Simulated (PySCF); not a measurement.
**NaZr with other numerical set-ups**

Aim: see how much the energy and properties of NaZr depend on the numerical set-up.

Computed with PySCF 2.14.0. Level: each script names its method and basis.

3 further runs of the same task are left out: 3 that didn't finish.

**1. Starting geometry**

NaZr: 2 atoms, charge 0, spin multiplicity 2.

No contacts short enough for the rule that draws bonds.

**2. Base script**

Contents of input.py:

```python
from pyscf import gto, scf, mp

mol = gto.M(
    atom='Na 0 0 0; Zr 0 0 3.427',
    basis='ano-rcc-vdzp',
    charge=0,
    spin=1,
    verbose=4,
)
mf = scf.UHF(mol)
mf = mf.sfx2c1e()
mf = mf.newton()
mf.kernel()
mp.MP2(mf, frozen=15).kernel()
mf.dip_moment()
print('orbital energies (hartree):', [e[max(0, n-3):n+3].round(4) for e, n in zip(mf.mo_energy, mol.nelec)])
```

The run is started by

```bash
> python input.py
```

The log of this run is left out.

Base result: E(SCF) = -3758.191826 Eh, 6 macro-iterations, E(MP2) − E(SCF) = -0.35374 Eh, ⟨S²⟩ = 1.879, μ = 1.03 D (of the SCF density).

⟨S²⟩ = 1.88 against 0.75 for a pure state: the determinant is spin-contaminated. The bond length is a typed value, not an optimised one. No search for the lowest state was made; open d or f shells can end in a higher solution.

**3. X2c-svpall**

Variant 1 changes basis set: ano-rcc-vdzp → x2c-svpall.

input.py: that of step 2 with these lines changed.

```diff
@@ -4,3 +4,3 @@
     atom='Na 0 0 0; Zr 0 0 3.427',
-    basis='ano-rcc-vdzp',
+    basis='x2c-svpall',
     charge=0,
```

The run is started by

```bash
> python input.py
```

The program printed:

```text
PySCF version 2.14.0

[INPUT] verbose = 4
[INPUT] num. atoms = 2
[INPUT] num. electrons = 51
[INPUT] charge = 0
[INPUT] spin (= nelec alpha-beta = 2S) = 1
[INPUT] symmetry False subgroup None
[INPUT] Mole.unit = angstrom
[INPUT] Symbol           X                Y                Z      unit          X                Y                Z       unit  Magmom
[INPUT]  1 Na     0.000000000000   0.000000000000   0.000000000000 AA    0.000000000000   0.000000000000   0.000000000000 Bohr   0.0
[INPUT]  2 Zr     0.000000000000   0.000000000000   3.427000000000 AA    0.000000000000   0.000000000000   6.476091428884 Bohr   0.0

nuclear repulsion = 67.9422155835425
number of shells = 7
number of NR pGTOs = 150
number of NR cGTOs = 68
basis = x2c-svpall
ecp = {}

******** <class 'pyscf.soscf.newton_ah.SecondOrdersfX2C1eUHF'> ********
method = SecondOrdersfX2C1eUHF
initial guess = minao
damping factor = 0
level_shift factor = 0
DIIS = <class 'pyscf.scf.diis.CDIIS'>
diis_start_cycle = 1
diis_space = 8
diis_damp = 0
SCF conv_tol = 1e-09
SCF conv_tol_grad = None
SCF max_cycles = 50
direct_scf = True
direct_scf_tol = 1e-13
number electrons alpha = 26  beta = 25

******** <class 'pyscf.x2c.sfx2c1e.SpinFreeX2CHelper'> ********
approx = 1e
xuncontract = 1
******** <class 'pyscf.x2c.sfx2c1e.sfX2C1eUHF'> Newton solver flags ********
SCF tol = 1e-09
conv_tol_grad = None
max. SCF cycles = 50
direct_scf = True
direct_scf_tol = 1e-13
max_cycle_inner = 12
max_stepsize = 0.05
ah_start_tol = 1e+09
ah_level_shift = 0
ah_conv_tol = 1e-12
ah_lindep = 1e-14
ah_start_cycle = 1
ah_max_cycle = 40
ah_grad_trust_region = 2.5
kf_interval = 4
kf_trust_region = 5
canonicalization = True
Set conv_tol_grad to 3.16228e-05

[... the frontier-level lines of each cycle are left out ...]

Initial guess E= -3757.60978797801  |g|= 0.326128
macro= 0  E= -3757.81849340239  delta_E= -0.208705  |g|= 0.282944  3 KF 17 JK
macro= 1  E= -3757.87619829598  delta_E= -0.0577049  |g|= 0.146186  3 KF 18 JK
macro= 2  E= -3757.8862872386  delta_E= -0.0100889  |g|= 0.0148916  4 KF 19 JK
macro= 3  E= -3757.88631056747  delta_E= -2.33289e-05  |g|= 0.0120987  3 KF 14 JK
macro= 4  E= -3757.88624594794  delta_E= 6.46195e-05  |g|= 0.0172722  3 KF 13 JK
macro= 5  E= -3757.88802064071  delta_E= -0.00177469  |g|= 0.0100918  2 KF 6 JK
macro= 6  E= -3757.88827768881  delta_E= -0.000257048  |g|= 0.000132153  3 KF 15 JK
macro= 7  E= -3757.88827769161  delta_E= -2.7967e-09  |g|= 1.76042e-05  1 KF 5 JK
macro= 8  E= -3757.88827769161  delta_E= -1.81899e-12  |g|= 1.11025e-05  1 KF 2 JK
Canonicalize SCF orbitals
macro X = 9  E=-3757.88827769161  |g|= 1.11025e-05  total 24 KF 119 JK
converged SCF energy = -3757.88827769161  <S^2> = 1.8979319  2S+1 = 2.9311649

******** <class 'pyscf.mp.ump2.UMP2'> ********
nocc = (np.int64(11), np.int64(10)), nmo = (53, 53)
frozen orbitals 15
E(UMP2) = -3758.09564185079  E_corr = -0.207364159177738
E(SCS-UMP2) = -3758.08306822401  E_corr = -0.194790532395633
E_corr(same-spin) = -0.0623612984049838
E_corr(oppo-spin) = -0.145002860772755
Dipole moment(X, Y, Z, Debye):  0.00000, -0.00000, -0.27355
orbital energies (hartree): [array([-0.3291, -0.3253, -0.2483,  0.0148,  0.0406,  0.053 ]), array([-1.4523, -0.2297, -0.1607,  0.039 ,  0.0454,  0.0474])]
```

Wall time 6.6 s (1 thread, shared host).

Result: E(SCF) = -3757.888278 Eh (+8.2600 eV from the base), 9 macro-iterations, E(MP2) − E(SCF) = -0.20736 Eh, ⟨S²⟩ = 1.898, μ = 0.27 D (reversed against the base) (of the SCF density).

⟨S²⟩ = 1.90 against 0.75 for a pure state: the determinant is spin-contaminated.

**4. Jorge-dzp (X2C off)**

Variant 2 changes basis set: ano-rcc-vdzp → jorge-dzp; spin-free X2C: on → off.

input.py: that of step 2 with these lines changed.

```diff
@@ -4,3 +4,3 @@
     atom='Na 0 0 0; Zr 0 0 3.427',
-    basis='ano-rcc-vdzp',
+    basis='jorge-dzp',
     charge=0,
@@ -10,3 +10,2 @@
 mf = scf.UHF(mol)
-mf = mf.sfx2c1e()
 mf = mf.newton()
```

The run is started by

```bash
> python input.py
```

The program printed:

```text
PySCF version 2.14.0

[INPUT] verbose = 4
[INPUT] num. atoms = 2
[INPUT] num. electrons = 51
[INPUT] charge = 0
[INPUT] spin (= nelec alpha-beta = 2S) = 1
[INPUT] symmetry False subgroup None
[INPUT] Mole.unit = angstrom
[INPUT] Symbol           X                Y                Z      unit          X                Y                Z       unit  Magmom
[INPUT]  1 Na     0.000000000000   0.000000000000   0.000000000000 AA    0.000000000000   0.000000000000   0.000000000000 Bohr   0.0
[INPUT]  2 Zr     0.000000000000   0.000000000000   3.427000000000 AA    0.000000000000   0.000000000000   6.476091428884 Bohr   0.0

nuclear repulsion = 67.9422155835425
number of shells = 30
number of NR pGTOs = 155
number of NR cGTOs = 72
basis = jorge-dzp
ecp = {}

******** <class 'pyscf.soscf.newton_ah.SecondOrderUHF'> ********
method = SecondOrderUHF
initial guess = minao
damping factor = 0
level_shift factor = 0
DIIS = <class 'pyscf.scf.diis.CDIIS'>
diis_start_cycle = 1
diis_space = 8
diis_damp = 0
SCF conv_tol = 1e-09
SCF conv_tol_grad = None
SCF max_cycles = 50
direct_scf = True
direct_scf_tol = 1e-13
number electrons alpha = 26  beta = 25
******** <class 'pyscf.scf.uhf.UHF'> Newton solver flags ********
SCF tol = 1e-09
conv_tol_grad = None
max. SCF cycles = 50
direct_scf = True
direct_scf_tol = 1e-13
max_cycle_inner = 12
max_stepsize = 0.05
ah_start_tol = 1e+09
ah_level_shift = 0
ah_conv_tol = 1e-12
ah_lindep = 1e-14
ah_start_cycle = 1
ah_max_cycle = 40
ah_grad_trust_region = 2.5
kf_interval = 4
kf_trust_region = 5
canonicalization = True
Set conv_tol_grad to 3.16228e-05

[... the frontier-level lines of each cycle are left out ...]

Initial guess E= -3692.49575612822  |g|= 0.78984
macro= 0  E= -3692.77693905791  delta_E= -0.281183  |g|= 1.78966  2 KF 14 JK
macro= 1  E= -3692.94523141087  delta_E= -0.168292  |g|= 0.726165  3 KF 15 JK
macro= 2  E= -3692.98437531008  delta_E= -0.0391439  |g|= 0.0810064  3 KF 20 JK
macro= 3  E= -3692.98534444759  delta_E= -0.000969138  |g|= 0.0125234  4 KF 22 JK
macro= 4  E= -3692.98539236737  delta_E= -4.79198e-05  |g|= 9.92405e-05  3 KF 19 JK
macro= 5  E= -3692.98539236737  delta_E= 1.81899e-12  |g|= 7.33994e-06  1 KF 2 JK
Canonicalize SCF orbitals
macro X = 6  E=-3692.98539236737  |g|= 7.33994e-06  total 17 KF 99 JK
converged SCF energy = -3692.98539236737  <S^2> = 1.8819579  2S+1 = 2.9202451

******** <class 'pyscf.mp.ump2.UMP2'> ********
nocc = (np.int64(11), np.int64(10)), nmo = (57, 57)
frozen orbitals 15
E(UMP2) = -3693.21104061304  E_corr = -0.225648245670745
E(SCS-UMP2) = -3693.19831048632  E_corr = -0.21291811895714
E_corr(same-spin) = -0.0667612798243308
E_corr(oppo-spin) = -0.158886965846414
Dipole moment(X, Y, Z, Debye): -0.00000, -0.00000,  0.82328
orbital energies (hartree): [array([-0.3185, -0.314 , -0.2374,  0.0199,  0.0268,  0.0334]), array([-1.4649, -0.2237, -0.1609,  0.0222,  0.0228,  0.0334])]
```

It took 6 s on 1 thread, shared host.

Result: E(SCF) = -3692.985392 Eh, 6 macro-iterations, E(MP2) − E(SCF) = -0.22565 Eh, ⟨S²⟩ = 1.882, μ = 0.82 D (of the SCF density).

No relativity is included for the heavy element.

**5. Sto-3g (X2C off)**

Variant 3 changes basis set: ano-rcc-vdzp → sto-3g; spin-free X2C: on → off.

input.py: that of step 2 with these lines changed.

```diff
@@ -4,3 +4,3 @@
     atom='Na 0 0 0; Zr 0 0 3.427',
-    basis='ano-rcc-vdzp',
+    basis='sto-3g',
     charge=0,
@@ -10,3 +10,2 @@
 mf = scf.UHF(mol)
-mf = mf.sfx2c1e()
 mf = mf.newton()
```

The run is started by

```bash
> python input.py
```

The program printed:

```text
PySCF version 2.14.0

[INPUT] verbose = 4
[INPUT] num. atoms = 2
[INPUT] num. electrons = 51
[INPUT] charge = 0
[INPUT] spin (= nelec alpha-beta = 2S) = 1
[INPUT] symmetry False subgroup None
[INPUT] Mole.unit = angstrom
[INPUT] Symbol           X                Y                Z      unit          X                Y                Z       unit  Magmom
[INPUT]  1 Na     0.000000000000   0.000000000000   0.000000000000 AA    0.000000000000   0.000000000000   0.000000000000 Bohr   0.0
[INPUT]  2 Zr     0.000000000000   0.000000000000   3.427000000000 AA    0.000000000000   0.000000000000   6.476091428884 Bohr   0.0

nuclear repulsion = 67.9422155835425
number of shells = 16
number of NR pGTOs = 108
number of NR cGTOs = 36
basis = sto-3g
ecp = {}

******** <class 'pyscf.soscf.newton_ah.SecondOrderUHF'> ********
method = SecondOrderUHF
initial guess = minao
damping factor = 0
level_shift factor = 0
DIIS = <class 'pyscf.scf.diis.CDIIS'>
diis_start_cycle = 1
diis_space = 8
diis_damp = 0
SCF conv_tol = 1e-09
SCF conv_tol_grad = None
SCF max_cycles = 50
direct_scf = True
direct_scf_tol = 1e-13
number electrons alpha = 26  beta = 25
******** <class 'pyscf.scf.uhf.UHF'> Newton solver flags ********
SCF tol = 1e-09
conv_tol_grad = None
max. SCF cycles = 50
direct_scf = True
direct_scf_tol = 1e-13
max_cycle_inner = 12
max_stepsize = 0.05
ah_start_tol = 1e+09
ah_level_shift = 0
ah_conv_tol = 1e-12
ah_lindep = 1e-14
ah_start_cycle = 1
ah_max_cycle = 40
ah_grad_trust_region = 2.5
kf_interval = 4
kf_trust_region = 5
canonicalization = True
Set conv_tol_grad to 3.16228e-05

[... the frontier-level lines of each cycle are left out ...]

Initial guess E= -3662.37708057285  |g|= 0.261977
macro= 0  E= -3662.4952025626  delta_E= -0.118122  |g|= 0.0734929  4 KF 21 JK
macro= 1  E= -3662.48590465059  delta_E= 0.00929791  |g|= 0.00424429  4 KF 19 JK
macro= 2  E= -3662.50072753127  delta_E= -0.0148229  |g|= 0.0675151  2 KF 5 JK
macro= 3  E= -3662.50338506047  delta_E= -0.00265753  |g|= 0.0223509  2 KF 5 JK
macro= 4  E= -3662.5035082995  delta_E= -0.000123239  |g|= 0.000108716  3 KF 12 JK
macro= 5  E= -3662.50350804883  delta_E= 2.50669e-07  |g|= 0.000121342  1 KF 7 JK
macro= 6  E= -3662.50350804883  delta_E= -4.54747e-12  |g|= 1.02189e-05  1 KF 2 JK
Canonicalize SCF orbitals
macro X = 7  E=-3662.50350804883  |g|= 1.02189e-05  total 18 KF 79 JK
converged SCF energy = -3662.50350804883  <S^2> = 2.1572084  2S+1 = 3.1030362

******** <class 'pyscf.mp.ump2.UMP2'> ********
nocc = (np.int64(11), np.int64(10)), nmo = (21, 21)
frozen orbitals 15
E(UMP2) = -3662.58871786975  E_corr = -0.0852098209196612
E(SCS-UMP2) = -3662.58643513304  E_corr = -0.0829270842054803
E_corr(same-spin) = -0.0222977318055152
E_corr(oppo-spin) = -0.062912089114146
Dipole moment(X, Y, Z, Debye): -0.00000, -0.00000, -6.08355
orbital energies (hartree): [array([-3.590e-02,  3.000e-04,  1.140e-02,  3.269e-01,  3.384e-01,
        3.645e-01]), array([-1.287 , -0.0375,  0.0749,  0.3476,  0.3478,  0.3905])]
```

It took 1.5 s on 1 thread, shared host.

Outcome: E(SCF) = -3662.503508 Eh, 7 macro-iterations, E(MP2) − E(SCF) = -0.08521 Eh, ⟨S²⟩ = 2.157, μ = 6.08 D (reversed against the base) (of the SCF density).

⟨S²⟩ = 2.16 against 0.75 for a pure state: the determinant is spin-contaminated. No relativity is included for the heavy element.

**6. Comparison**

```csv
run,E(SCF) (hartree),from base (eV),cycles,"gap, α spin (eV)",SCF dipole (D),functions,after the SCF
base,-3758.191826,0,6 macro,7.46,1.03,61,"MP2 correlation -9.626 eV, core frozen"
x2c-svpall,-3757.888278,+8.2600,9 macro,7.16,0.27,68,"MP2 correlation -5.643 eV, core frozen"
jorge-dzp (X2C off),-3692.985392,not comparable,6 macro,7.00,0.82,72,"MP2 correlation -6.140 eV, core frozen"
sto-3g (X2C off),-3662.503508,not comparable,7 macro,8.59,6.08,36,"MP2 correlation -2.319 eV, core frozen"
```

Wall time on 1 thread, shared host, start-up included: base 17 s; x2c-svpall 6.6 s; jorge-dzp (X2C off) 6 s; sto-3g (X2C off) 1.5 s.

**Reading.** x2c-svpall (68 functions) gives an energy 8.26 eV higher than ano-rcc-vdzp (61); size alone doesn't order basis sets of different families.
